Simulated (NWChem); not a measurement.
System meant: oxalic acid (C$_{2}$H$_{2}$O$_{4}$); SMILES O=C(O)C(=O)O

NWChem input:

```
start job
memory heap 200 mb stack 900 mb global 1100 mb
geometry units angstroms noautoz
  O      1.070263     1.403237    -0.011523
  C     -0.113187     0.763902     0.000427
  O     -1.199372     1.299849     0.011290
  C      0.113187    -0.763902     0.000427
  O     -1.070263    -1.403237    -0.011523
  O      1.199372    -1.299849     0.011290
  H      0.853426     2.361335    -0.009207
  H     -0.853426    -2.361335    -0.009207
end
basis spherical
  O library def2-svp
  C library def2-svp
  H library def2-svp
end
dft
  odft
  mult 2
  xc pbe0
  iterations 150
  mulliken
end
task dft energy
```

End of the output:

```
 ==============================================================================
                                 internuclear angles
 ------------------------------------------------------------------------------
        center 1       |       center 2       |       center 3       |  degrees
 ------------------------------------------------------------------------------
    2 C                |   1 O                |   7 H                |   105.62
    1 O                |   2 C                |   3 O                |   125.36
    1 O                |   2 C                |   4 C                |   109.95
    3 O                |   2 C                |   4 C                |   124.69
    2 C                |   4 C                |   5 O                |   109.95
    2 C                |   4 C                |   6 O                |   124.69
    5 O                |   4 C                |   6 O                |   125.36
    4 C                |   5 O                |   8 H                |   105.62
 ------------------------------------------------------------------------------
                            number of included internuclear angles:          8
 ==============================================================================

 Summary of "ao basis" -> "" (spherical)
 ------------------------------------------------------------------------------
       Tag                 Description            Shells   Functions and Types
 ---------------- ------------------------------  ------  ---------------------
 O                          def2-svp                 6       14   3s2p1d
 C                          def2-svp                 6       14   3s2p1d
 H                          def2-svp                 3        5   2s1p

                                 NWChem DFT Module
                                 -----------------

 Summary of "ao basis" -> "ao basis" (spherical)
 ------------------------------------------------------------------------------
       Tag                 Description            Shells   Functions and Types
 ---------------- ------------------------------  ------  ---------------------
 O                          def2-svp                 6       14   3s2p1d
 C                          def2-svp                 6       14   3s2p1d
 H                          def2-svp                 3        5   2s1p

      Symmetry analysis of basis
      --------------------------

        a          47
        b          47

  number of electrons :                   46
  multiplicity        :                    2
 ------------------------------------------------------------------------
  no. of electrons and multiplicity not compatible                  46
 ------------------------------------------------------------------------
 ------------------------------------------------------------------------
  current input line :
    25: task dft energy
 ------------------------------------------------------------------------
 ------------------------------------------------------------------------
 There is an error in the input file
 ------------------------------------------------------------------------
 For more information see the NWChem manual at https://nwchemgit.github.io

0: no. of electrons and multiplicity not compatible:Received an Error in Communication
```

Q: What is wrong, and how is it mended?

A: The program refused the input. Cause: the multiplicity doesn't fit the number of electrons (an even count wants an odd multiplicity, and the reverse). This input runs:
```
start job
memory heap 200 mb stack 900 mb global 1100 mb
geometry units angstroms noautoz
  O      1.070263     1.403237    -0.011523
  C     -0.113187     0.763902     0.000427
  O     -1.199372     1.299849     0.011290
  C      0.113187    -0.763902     0.000427
  O     -1.070263    -1.403237    -0.011523
  O      1.199372    -1.299849     0.011290
  H      0.853426     2.361335    -0.009207
  H     -0.853426    -2.361335    -0.009207
end
basis spherical
  * library def2-svp
end
dft
  xc pbe0
  iterations 150
  mulliken
end
task dft energy
```
It converges to -377.64586 Ha (PBE0/def2-SVP).
